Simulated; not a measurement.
# ThAs2 (001): surface energy and levels

Computed with an electronic-structure code (DFT PBE, scalar-relativistic, plane waves, PAW, unless a step's input says otherwise).

### Step 1. Starting point

Symmetry: P4/nmm, No. 129, tetragonal system. Conventional cell: a = 4.119 Å, b = 4.119 Å, c = 8.565 Å, α = 90.00°, β = 90.00°, γ = 90.00°. Th (site symmetry 4mm) is surrounded by 9 As at 2.99 to 3.17 Å. As (site symmetry 4mm) is surrounded by 5 Th at 2.99 to 3.06 Å. As (site symmetry -4m2) has 4 As at 2.91 Å and 4 Th at 3.17 Å as nearest neighbours.

Structure file:

```cif
data_structure
_symmetry_space_group_name_H-M 'P 1'
_symmetry_Int_Tables_number 1
_cell_length_a 4.1194
_cell_length_b 4.1194
_cell_length_c 8.5646
_cell_angle_alpha 90.000
_cell_angle_beta 90.000
_cell_angle_gamma 90.000
_cell_volume 145.34
loop_
_atom_site_label
_atom_site_type_symbol
_atom_site_fract_x
_atom_site_fract_y
_atom_site_fract_z
_atom_site_occupancy
Th1 Th 0.50000 0.00000 0.28149 1
Th2 Th 0.00000 0.50000 0.71851 1
As1 As 0.50000 0.00000 0.63888 1
As2 As 0.00000 0.50000 0.36112 1
As3 As 0.00000 0.00000 0.00000 1
As4 As 0.50000 0.50000 0.00000 1
```

It is the result of an earlier relaxation at this level (volume 24.22 Å³/atom; gap on the mesh: none (metal)).

### Step 2. The bulk in the cell of the plane

File input.yaml:

```yaml
crystal:
  lattice:
    - [4.1194394893, 0.0, 0.0]
    - [0.0, 4.1194394893, 0.0]
    - [0.0, 0.0, 8.5646263086]
  atoms:
    - { symbol: Th, position: [0.5, 0.0, 0.2814871903] }
    - { symbol: Th, position: [0.0, 0.5, 0.7185128097] }
    - { symbol: As, position: [0.5, 0.0, 0.6388760228] }
    - { symbol: As, position: [0.0, 0.5, 0.3611239772] }
    - { symbol: As, position: [0.0, 0.0, 0.0] }
    - { symbol: As, position: [0.5, 0.5, 0.0] }
basis:
  ecutwfc: 420
kpoints:
  mp_grid: { grid: [9, 9, 4] }
hamiltonian:
  xc: pbe
scf:
  occupations: { method: gaussian, width: 0.1 }
output:
  forces: true
  stress: true
  eigenvalues: true
```

Command:

```console
$ dft run input.yaml --threads 2 --pin off --max-ram 5632MiB --backend cpu --events-out ev --progress --plain --runs-dir out
```

Q: Estimate wall time and peak memory on 2 threads of Arm Neoverse V1, shared host.

About 11 s, with a peak of 0.57 GiB.
